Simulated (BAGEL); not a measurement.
**A workflow on SnHClOF2 (SMILES [OH][Sn]([F])([F])[Cl])**

Aim: a single-point energy (HF/ANO-RCC-VDZP), then the energy (NEVPT2(2,2)/ANO-RCC-VDZP) of SnHClOF2. 

The calculation is run with BAGEL 1.2.2.

## 1. The structure to begin with

SnHClOF2 has 6 atoms, charge 0, and is taken as a singlet. As SMILES, `[OH][Sn]([F])([F])[Cl]`. The Sn2–F3 distance was set to 3.014 Å, away from the relaxed value. At this shape a bond of the SMILES string is far longer than usual.

Bond lengths: O1–Sn2 1.922 Å, Sn2–F4 1.892 Å, Sn2–Cl5 2.279 Å, O1–H6 0.962 Å. Angles: O1–Sn2–F4 110.4°, O1–Sn2–Cl5 114.9°, F4–Sn2–Cl5 108.2°, Sn2–O1–H6 113.6°.

## 2. A single-point energy at HF/ANO-RCC-VDZP (DKH2, density fitting with AutoAux) (run 1)

job.json

```json
{ "bagel" : [

{
  "title" : "molecule",
  "basis" : "ano-rcc-vdzp.json",
  "df_basis" : "ano-rcc-vdzp-autoaux.json",
  "dkh" : true,
  "geometry" : [
    { "atom" : "O", "xyz" : [ -2.83844423,  1.30839346,  2.44489742 ] },
    { "atom" : "Sn", "xyz" : [ -1.48464443,  0.43987533, -0.81261247 ] },
    { "atom" : "F", "xyz" : [  3.74638204, -1.61855043,  0.10714747 ] },
    { "atom" : "F", "xyz" : [ -3.36624473, -2.22728412, -2.27185898 ] },
    { "atom" : "Cl", "xyz" : [ -1.33913552,  3.68321228, -3.64134351 ] },
    { "atom" : "H", "xyz" : [ -4.44660116,  2.15253412,  2.36212742 ] }
  ]
},
{
  "title" : "hf",
  "charge" : 0
},
{
  "title" : "print",
  "file" : "orbitals.molden",
  "orbitals" : true
}

]}
```

The basis set ANO-RCC-VDZP is read from a file made from the Basis Set Exchange's data (not shown).

On the command line:

```sh
$ BAGEL_NUM_THREADS=1 BAGEL job.json > job.out
```

The program printed:

```text
* using 1 threads per process

  ===============================================================
  ===============================================================

  *** Geometry ***

  { "atom" : "O", "xyz" : [     -2.838444,      1.308393,      2.444897 ] },
  { "atom" : "Sn", "xyz" : [     -1.484644,      0.439875,     -0.812612 ] },
  { "atom" : "F", "xyz" : [      3.746382,     -1.618550,      0.107147 ] },
  { "atom" : "F", "xyz" : [     -3.366245,     -2.227284,     -2.271859 ] },
  { "atom" : "Cl", "xyz" : [     -1.339136,      3.683212,     -3.641344 ] },
  { "atom" : "H", "xyz" : [     -4.446601,      2.152534,      2.362127 ] },

  Number of auxiliary basis functions:     1247

  Since a DF basis is specified, we compute 2- and 3-index integrals:
    o Being stored without compression. Storage requirement is 0.116 GB

  Number of basis functions:      108
  Number of electrons      :       94

    * METHOD: MOLECULE                             3.76

  *** RHF ***

  === Nuclear Repulsion ===
   627.4766641703

      * DIIS with orbital gradients will be used.

  === RHF iteration (ano-rcc-vdzp.json) ===
      0      -6907.38227832          0.02507322           1.16
      1      -6907.24807953          0.02829212           1.16
      2      -6907.95042017          0.00505090           1.17
      3      -6907.97471275          0.00094700           1.17
      4      -6907.97605097          0.00028735           1.16
      5      -6907.97620798          0.00010455           1.15
      6      -6907.97623924          0.00003929           1.16
      7      -6907.97624448          0.00001915           1.15
      8      -6907.97624559          0.00000927           1.12
      9      -6907.97624590          0.00000615           1.13
     10      -6907.97624604          0.00000326           1.12
     11      -6907.97624611          0.00000186           1.14
     12      -6907.97624613          0.00000103           1.13
     13      -6907.97624615          0.00000055           1.13
     14      -6907.97624615          0.00000033           1.14
     15      -6907.97624615          0.00000019           1.16
     16      -6907.97624615          0.00000012           1.17
     17      -6907.97624614          0.00000005           1.17
     18      -6907.97624615          0.00000003           1.18
     19      -6907.97624615          0.00000002           1.16
     20      -6907.97624615          0.00000001           1.16
     21      -6907.97624614          0.00000001           1.18
    * SCF iteration converged.

    * Permanent dipole moment:
           (    2.772582,    -1.899181,     0.377333) a.u.

    * METHOD: HF                                  28.42

    * METHOD: PRINT                                0.02

  ===============================================================
```

It took 32 s on 1 thread of Arm Neoverse V1, shared host; peak memory 0.44 GiB.

## 3. The energy at NEVPT2(2,2)/ANO-RCC-VDZP (DKH2, density fitting with AutoAux) (run 2)

input.json

```json
{ "bagel": [

{
  "title": "molecule",
  "basis": "ano-rcc-vdzp.json",
  "df_basis": "ano-rcc-vdzp-autoaux.json",
  "dkh": true,
  "geometry": [
    { "atom": "O", "xyz": [    -2.83844423,     1.30839346,     2.44489742 ] },
    { "atom": "Sn", "xyz": [    -1.48464443,     0.43987533,    -0.81261247 ] },
    { "atom": "F", "xyz": [     3.74638204,    -1.61855043,     0.10714747 ] },
    { "atom": "F", "xyz": [    -3.36624473,    -2.22728412,    -2.27185898 ] },
    { "atom": "Cl", "xyz": [    -1.33913552,     3.68321228,    -3.64134351 ] },
    { "atom": "H", "xyz": [    -4.44660116,     2.15253412,     2.36212742 ] }
  ]
},

{
  "title": "hf"
},

{
  "title": "casscf",
  "nstate": 1,
  "nact": 2,
  "nclosed": 46,
  "active": [47, 49],
  "maxiter": 200,
  "natocc": true
},

{
  "title": "nevpt2",
  "nstate": 1,
  "nact": 2,
  "nclosed": 46,
  "active": [47, 49],
  "maxiter": 200,
  "natocc": true,
  "ncore": 26
},

{
  "title": "print",
  "file": "orbitals.molden",
  "orbitals": true
}

]}
```

The basis set ANO-RCC-VDZP is read from a file made from the Basis Set Exchange's data (not shown).

On the command line:

```sh
$ BAGEL_NUM_THREADS=1 BAGEL input.json > input.out
```

The program printed:

```text
* using 1 threads per process

  ===============================================================
  ===============================================================

  *** Geometry ***

  { "atom" : "O", "xyz" : [     -2.838444,      1.308393,      2.444897 ] },
  { "atom" : "Sn", "xyz" : [     -1.484644,      0.439875,     -0.812612 ] },
  { "atom" : "F", "xyz" : [      3.746382,     -1.618550,      0.107147 ] },
  { "atom" : "F", "xyz" : [     -3.366245,     -2.227284,     -2.271859 ] },
  { "atom" : "Cl", "xyz" : [     -1.339136,      3.683212,     -3.641344 ] },
  { "atom" : "H", "xyz" : [     -4.446601,      2.152534,      2.362127 ] },

  Number of auxiliary basis functions:     1247

  Since a DF basis is specified, we compute 2- and 3-index integrals:
    o Being stored without compression. Storage requirement is 0.116 GB

[... 18 lines left out ...]
    * SCF iteration converged.
[... 1 line left out ...]
    * Permanent dipole moment:
[... 27 lines left out ...]
    * Second-order optimization converged. *

     guess   0:   closed 1.                   open ..

  === FCI iteration ===

      0  0     -6907.93760625     1.15e-01      0.00
      1  0     -6908.01926394     4.34e-02      0.00
      2  0 *   -6908.04345550     3.56e-16      0.00

     * ci vector, state   0, <S^2> = 0.0000
       2.     0.8986529664
       .2    -0.4386602855

    * METHOD: CASSCF                             140.27

    * freezing 26 orbitals

  === DF-NEVPT2 calculation ===

    * 3-index integral transformation done
    * assembly done

      NEVPT2 correlation energy:   -1.1715288330      0.50

          (+0)     -0.9691593056
          (+0)'    -0.0938940901
          (+1)     -0.0314778979
          (+1)'    -0.0075799636
          (+2)     -0.0005201186
          (-1)     -0.0624948795
          (-1)'    -0.0049194390
          (-2)     -0.0014831387

      NEVPT2 total energy:       -6909.2149843366

    * METHOD: NEVPT2                               2.09

    * METHOD: PRINT                                0.02

  ===============================================================
```

Wall time 2.9 min (1 thread of Arm Neoverse V1, shared host); peak memory 0.52 GiB.

## 4. Outcome

| quantity | value |
| --- | --- |
| run 1, HF/ANO-RCC-VDZP: total energy | -6907.97625 Eh |
| run 1, HF/ANO-RCC-VDZP: dipole moment | 8.60 D |
| run 1, HF/ANO-RCC-VDZP: HOMO energy | -12.22 eV |
| run 1, HF/ANO-RCC-VDZP: LUMO energy | -2.93 eV |
| run 1, HF/ANO-RCC-VDZP: HOMO–LUMO gap | 9.29 eV |
| run 2, NEVPT2(2,2)/ANO-RCC-VDZP: total energy | -6909.21498 Eh |

One bond (run 1, HF/ANO-RCC-VDZP) is far stretched, which a spin-restricted single reference describes badly; a broken-symmetry solution may lie lower.
